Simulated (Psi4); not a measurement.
# Li2Cl2 ((LiCl)2 ring): a chain of runs

Wanted: a geometry optimisation (SVWN-RPA/6-31G**), then vibrational wavenumbers, then a single-point energy (MP2/cc-pVTZ) of Li2Cl2 ((LiCl)2 ring). 

The calculation is run with Psi4 1.11.

### Step 1. The system as given

Li2Cl2: 4 atoms, total charge 0, spin state singlet. Geometry: a GFN2-xTB relaxation, a rough one for these elements and not checked as a minimum. The run starts from this shape.

Bond lengths: Li1–Cl2 2.156 Å, Cl2–Li3 2.156 Å, Li1–Cl4 2.156 Å, Li3–Cl4 2.156 Å. Angles: Li1–Cl2–Li3 81.6°, Cl2–Li1–Cl4 98.4°, Cl2–Li3–Cl4 98.4°, Li1–Cl4–Li3 81.6°.

### Step 2. A geometry optimisation at SVWN-RPA/6-31G(d,p) (density fitting, Cartesian functions) (run 1)

Contents of input.in:

```
memory 1600 mb

molecule {
  0 1
  Li    -0.450950    -0.359120     1.285890
  Cl     0.991550    -1.295920    -0.014090
  Li     0.451240     0.359310    -1.285760
  Cl    -0.991830     1.295730     0.013960
}

set basis 6-31G**
set geom_maxiter 60

e_tot = opt('svwn')
```

Started as:

```sh
$ psi4 -n 1 input.in input.out
```

input.out:

```text
[...]
  Running in c1 symmetry.
[...]
  Nuclear repulsion =   98.618199908077855
[...]
  Multiplicity = 1
[...]
  Nalpha       = 20
  Nbeta        = 20
[...]
    Number of basis functions: 68
[...]
   @DF-RKS iter   1:  -933.01500272155863   -2.30510e-01   7.61946e-03 DIIS/ADIIS
[...]
   @DF-RKS iter   5:  -933.18469137275224   -5.68434e-12   1.58539e-09 DIIS
[...]
    Orbital Energies [Eh]
    ---------------------
    Doubly Occupied:
       1A   -100.283136     2A   -100.283135     3A     -9.105255
       4A     -9.105255     5A     -6.959143     6A     -6.959117
       7A     -6.958822     8A     -6.958799     9A     -6.957646
      10A     -6.957620    11A     -1.854372    12A     -1.853506
      13A     -0.704551    14A     -0.699637    15A     -0.310039
      16A     -0.291468    17A     -0.289350    18A     -0.277844
      19A     -0.272957    20A     -0.264324
[...]
  @DF-RKS Final Energy:  -933.18469137275224
   => Energetics <=
    Nuclear Repulsion Energy =             94.0940131909455886
    One-Electron Energy =               -1480.3430381539392329
    Two-Electron Energy =                 510.9605853544322258
    DFT Exchange-Correlation Energy =     -57.8962517641908150
    Empirical Dispersion Energy =           0.0000000000000000
    VV10 Nonlocal Energy =                  0.0000000000000000
    Total Energy =                       -933.1846913727522406
[...]
 Multipole Moments:
 ------------------------------------------------------------------------------------
     Multipole            Electronic (a.u.)      Nuclear  (a.u.)        Total (a.u.)
 ------------------------------------------------------------------------------------
 L = 1.  Multiply by 2.5417464519 to convert [e a0] to [Debye]
 Dipole X            :          0.0000059           -0.0000027            0.0000033
 Dipole Y            :          0.0000125           -0.0000045            0.0000080
 Dipole Z            :          0.0000162           -0.0000054            0.0000108
 Magnitude           :                                                    0.0000138
[...]
  -Total Gradient:
     Atom            X                  Y                   Z
    ------   -----------------  -----------------  -----------------
       1       -0.000001437796    -0.000000229728     0.000003011394
       2        0.000005533466    -0.000006995196    -0.000000631032
       3        0.000001258332     0.000000454557    -0.000002700328
       4       -0.000005394598     0.000006722604     0.000000278530
[...]
    Final optimized geometry and variables:
    Molecular point group: c1
    Full point group: C1
    Geometry (in Angstrom), charge = 0, multiplicity = 1:
    LI          -0.420676420328    -0.334941955123     1.199061075482
    CL           1.074077055275    -1.403457033106    -0.015221633647
    LI           0.420679891116     0.334947755523    -1.199054084225
    CL          -1.074077751640     1.403455869338     0.015220230951
    Psi4 run time: 0:00:22.18
[...]
```

On the terminal:

```text
Optimizer: Optimization complete!
```

Run time: 24 s. Hardware: 1 thread of AMD EPYC 7R43 (Zen 3), shared host; peak memory 0.27 GiB.

The path in brief:

| step | energy from the first frame kept (eV) | largest force (eV/Å) |
| --- | --- | --- |
| 0 | 0.0000 | 0.8252 |
| 1 | -0.0579 | 0.4405 |
| 2 | -0.0960 | 0.2365 |
| 3 | -0.1042 | 0.1969 |
| 4 | -0.1115 | 0.0831 |
| 5 | -0.1128 | 0.0047 |
| 6 | -0.1128 | 0.0005 |

After the run. Bond lengths: Li1–Cl2 2.202 Å, Cl2–Li3 2.202 Å, Li1–Cl4 2.202 Å, Li3–Cl4 2.202 Å. Angles: Li1–Cl2–Li3 73.3°, Cl2–Li1–Cl4 106.7°, Cl2–Li3–Cl4 106.7°, Li1–Cl4–Li3 73.3°.

### Step 3. Vibrational wavenumbers at SVWN-RPA/6-31G(d,p) (density fitting, Cartesian functions) (run 2)

Contents of cl2li2.in:

```
memory 1.6 GB

molecule {
  Li    -0.420769    -0.335005     1.199018
  Cl     1.073985    -1.403520    -0.015265
  Li     0.420588     0.334885    -1.199097
  Cl    -1.074170     1.403393     0.015177
  symmetry c1
}

set {
  reference rks
  t 298.15
  rotational_symmetry_number 4
}

energy_value, wavefunction = freq('svwn/6-31G**', return_wfn=True)
```

Started as:

```sh
$ psi4 -i cl2li2.in -o cl2li2.out -n 1
```

cl2li2.out:

```text
[...]
  Running in c1 symmetry.
[...]
  Nuclear repulsion =   94.094007954020583
[...]
  Multiplicity = 1
[...]
  Nalpha       = 20
  Nbeta        = 20
[...]
    Number of basis functions: 68
[...]
   @DF-RKS iter   1:  -933.02948199134426   -2.61840e-01   7.38433e-03 ADIIS/DIIS
[...]
  -Total Gradient:
     Atom            X                  Y                   Z
    ------   -----------------  -----------------  -----------------
       1       -0.000001467360    -0.000000191377     0.000003015377
       2        0.000005503318    -0.000006937268    -0.000000663034
       3        0.000001233909     0.000000460550    -0.000002659654
       4       -0.000005310296     0.000006619721     0.000000263932
[...]
   @DF-RKS iter   8:  -933.18469137465797   -4.72937e-11   6.46688e-09 DIIS
[...]
    Orbital Energies [Eh]
    ---------------------
    Doubly Occupied:
       1A   -100.283136     2A   -100.283135     3A     -9.105255
       4A     -9.105255     5A     -6.959143     6A     -6.959117
       7A     -6.958822     8A     -6.958799     9A     -6.957646
      10A     -6.957620    11A     -1.854372    12A     -1.853506
      13A     -0.704551    14A     -0.699637    15A     -0.310039
      16A     -0.291468    17A     -0.289350    18A     -0.277844
      19A     -0.272957    20A     -0.264324
[...]
  @DF-RKS Final Energy:  -933.18469137465797
   => Energetics <=
    Nuclear Repulsion Energy =             94.0940079540205829
    One-Electron Energy =               -1480.3430189324421917
    Two-Electron Energy =                 510.9605706820750584
    DFT Exchange-Correlation Energy =     -57.8962510783113657
    Empirical Dispersion Energy =           0.0000000000000000
    VV10 Nonlocal Energy =                  0.0000000000000000
    Total Energy =                       -933.1846913746579730
[...]
 Multipole Moments:
 ------------------------------------------------------------------------------------
     Multipole            Electronic (a.u.)      Nuclear  (a.u.)        Total (a.u.)
 ------------------------------------------------------------------------------------
 L = 1.  Multiply by 2.5417464519 to convert [e a0] to [Debye]
 Dipole X            :          0.0000053           -0.0000026            0.0000027
 Dipole Y            :          0.0000129           -0.0000045            0.0000084
 Dipole Z            :          0.0000175           -0.0000058            0.0000116
 Magnitude           :                                                    0.0000146
[...]
  ==> Harmonic Vibrational Analysis <==
[...]
  Freq [cm^-1]                 162.6423            166.0350            379.0667
[...]
  IR activ [km/mol]            110.0265             0.0000             205.0456
[...]
  Freq [cm^-1]                 446.1552            471.0213            527.0825
[...]
  IR activ [km/mol]             0.0000              0.0000             197.3058
[...]
  Total E_0, Enthalpy at 0 [K]                                                         -933.17978875 [Eh]
[...]
  Total H, Enthalpy at  298.15 [K]                                                     -933.17372580 [Eh]
[...]
  Total G, Gibbs energy at  298.15 [K]                                                 -933.20707675 [Eh]
[...]
```

The script printed:

```text
Warning: used thermodynamics relations inappropriate for low-frequency modes: ['162.6423' '166.0350' '379.0667' '446.1552' '471.0213' '527.0825']
```

It took 42 s on 1 thread of AMD EPYC 7R43 (Zen 3), shared host; peak memory 0.29 GiB.

### Step 4. The energy at MP2/cc-pVTZ (density fitting, density fitting for correlation) (run 3)

Contents of input.in:

```
memory 1600 MB

molecule {
  0 1
  Li    -0.420769    -0.335005     1.199018
  Cl     1.073985    -1.403520    -0.015265
  Li     0.420588     0.334885    -1.199097
  Cl    -1.074170     1.403393     0.015177
  units angstrom
  symmetry c1
}

set basis cc-pVTZ
set reference rhf
set freeze_core true

energy('mp2')
```

Started as:

```sh
$ psi4 -i input.in -o input.out -n 1
```

input.out:

```text
[...]
  Running in c1 symmetry.
[...]
  Nuclear repulsion =   94.094007954020583
[...]
  Multiplicity = 1
[...]
  Nalpha       = 20
  Nbeta        = 20
[...]
    Number of basis functions: 128
[...]
   @DF-RHF iter   1:  -934.10955579349115   -8.41509e-01   2.80397e-03 ADIIS/DIIS
[...]
   @DF-RHF iter   9:  -934.18006888471280   -2.46700e-11   5.00623e-09 DIIS
[...]
    Orbital Energies [Eh]
    ---------------------
    Doubly Occupied:
       1A   -104.767187     2A   -104.767187     3A    -10.493612
       4A    -10.493609     5A     -7.959756     6A     -7.959755
       7A     -7.959721     8A     -7.959720     9A     -7.959591
      10A     -7.959590    11A     -2.449798    12A     -2.449138
      13A     -1.018820    14A     -1.012606    15A     -0.465762
      16A     -0.438818    17A     -0.435698    18A     -0.426798
      19A     -0.419193    20A     -0.411974
[...]
  @DF-RHF Final Energy:  -934.18006888471280
   => Energetics <=
    Nuclear Repulsion Energy =             94.0940079540205829
    One-Electron Energy =               -1480.9314835325708373
    Two-Electron Energy =                 452.6574066938374585
    Total Energy =                       -934.1800688847129095
[...]
 Multipole Moments:
 ------------------------------------------------------------------------------------
     Multipole            Electronic (a.u.)      Nuclear  (a.u.)        Total (a.u.)
 ------------------------------------------------------------------------------------
 L = 1.  Multiply by 2.5417464519 to convert [e a0] to [Debye]
 Dipole X            :          0.0000054           -0.0000026            0.0000028
 Dipole Y            :          0.0000134           -0.0000045            0.0000088
 Dipole Z            :          0.0000178           -0.0000058            0.0000120
 Magnitude           :                                                    0.0000152
[...]
```

Run time: 7.8 s. Hardware: 1 thread of AMD EPYC 7R43 (Zen 3), shared host; peak memory 0.34 GiB.

### Step 5. Outcome

| quantity | value |
| --- | --- |
| run 1, SVWN-RPA/6-31G**: total energy at the end | -933.18469 Eh |
| run 1, SVWN-RPA/6-31G**: dipole moment | 0.00 D |
| run 1, SVWN-RPA/6-31G**: HOMO energy | -7.19 eV |
| run 1, SVWN-RPA/6-31G**: LUMO energy | -1.67 eV |
| run 1, SVWN-RPA/6-31G**: HOMO–LUMO gap | 5.52 eV |
| run 2, SVWN-RPA/6-31G**: lowest harmonic wavenumber | 163 cm⁻¹ |
| run 2, SVWN-RPA/6-31G**: highest harmonic wavenumber | 527 cm⁻¹ |
| run 2, SVWN-RPA/6-31G**: zero-point energy | 12.9 kJ/mol |
| run 2, SVWN-RPA/6-31G**: ideal-gas entropy at 298.15 K (symmetry number 4 as used) | 70.2 cal/(mol K) |
| run 3, MP2/cc-pVTZ: total energy | -934.58740 Eh |
| run 3, MP2/cc-pVTZ: HOMO energy (Hartree–Fock orbitals) | -11.21 eV |
| run 3, MP2/cc-pVTZ: LUMO energy (Hartree–Fock orbitals) | 0.45 eV |
| run 3, MP2/cc-pVTZ: HOMO–LUMO gap (Hartree–Fock orbitals) | 11.66 eV |
| run 3, MP2/cc-pVTZ: correlation energy (12 core orbitals frozen) | -407.3 mEh |

The optimisation (run 1, SVWN-RPA/6-31G**) took 7 steps and changed the energy by -0.113 eV. All 6 modes (run 2, SVWN-RPA/6-31G**) are real, so the shape is a minimum at this level.
